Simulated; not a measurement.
Task: a rigid torsion scan of C2H4AlCl, SMILES C=[CH][AlH][Cl], with the Python package of the program (0.2.0). Give the script and its output. Settings (for the species named): r2SCAN, def2-SVP basis, multiplicity 1, D3BJ dispersion.

```xyz
8

C    -0.3252    1.2983   -0.2954
C     0.4298    0.5016    0.3412
Al    0.1916   -1.4517    0.1810
Cl   -1.3033   -2.2939   -1.0728
H    -1.1725    0.9656   -0.9574
H    -0.2357    2.4307   -0.2092
H     1.2550    0.8970    0.9734
H     1.2524   -2.4048    0.9835
```

Script `torsion.py`:
```python
"""Energy of C2H4AlCl as one group turns about a bond."""

import dft as az
from ase import Atoms


def main() -> None:
    atoms = Atoms(["C", "C", "Al", "Cl", "H", "H", "H", "H"], positions=[
        (-0.3252, 1.2983, -0.2954),
        (0.4298, 0.5016, 0.3412),
        (0.1916, -1.4517, 0.181),
        (-1.3033, -2.2939, -1.0728),
        (-1.1725, 0.9656, -0.9574),
        (-0.2357, 2.4307, -0.2092),
        (1.255, 0.897, 0.9734),
        (1.2524, -2.4048, 0.9835),
    ])

    # relax first, so that the scan starts from a minimum
    first = az.Crystal.molecule_from_ase(atoms).calculation()
    first = first.basis(gaussian="def2-SVP")
    first = first.functional("r2SCAN", dispersion="d3bj")
    first = first.relax(force_tolerance=0.02, max_steps=80)
    atoms.positions = first.run().report["positions_ang"]

    start = atoms.get_dihedral(2, 1, 0, 4)
    energies = {}
    for turn in range(0, 360, 30):
        turned = atoms.copy()
        turned.set_dihedral(2, 1, 0, 4, start + turn, indices=[0, 4, 5])
        base = (
            az.Crystal.molecule_from_ase(turned).calculation()
            .basis(gaussian="def2-SVP")
            .functional("r2SCAN", dispersion="d3bj")
        )
        energies[round((start + turn) % 360)] = base.run().report["free_energy_ev"]
    floor = min(energies.values())
    print("dihedral Al2-C1-C0-H4 (deg)   E - E(min) (kcal/mol)")
    for angle, e in sorted(energies.items()):
        print(f"{angle:8d} {23.060548 * (e - floor):14.3f}  " + "#" * int(30 * (e - floor) / max(max(energies.values()) - floor, 1e-9)))


if __name__ == "__main__":
    main()
```

```console
$ python torsion.py
DeckWarning: the engine holds no damping parameters fitted to this dispersion correction and functional, so the run takes those fitted to r2scan beside the three-body term, which d3bj leaves out (hamiltonian.dispersion, under Limitations)
dihedral Al2-C1-C0-H4 (deg)   E - E(min) (kcal/mol)
      30          9.883  ###
      60         37.944  ###############
      90         74.143  #############################
     120         38.208  ###############
     150         10.033  ####
     180          0.025
     210          9.898  ####
     240         37.950  ###############
     270         74.157  ##############################
     300         38.211  ###############
     330         10.028  ####
     360          0.000
```
(Warnings from the package without file and line.)

Reading the output:
- The scan is rigid and the energies are electronic, in a modest basis. With rigid groups the curve can differ much from the relaxed path, the start wasn't checked as a minimum of this torsion, and equivalent turns needn't return to the same energy.
- A dispersion term here runs with damping parameters fitted for another variant or functional.
- Finished in 100 s on 1 thread of Arm Neoverse V1 (shared host), peak memory 0.21 GiB.
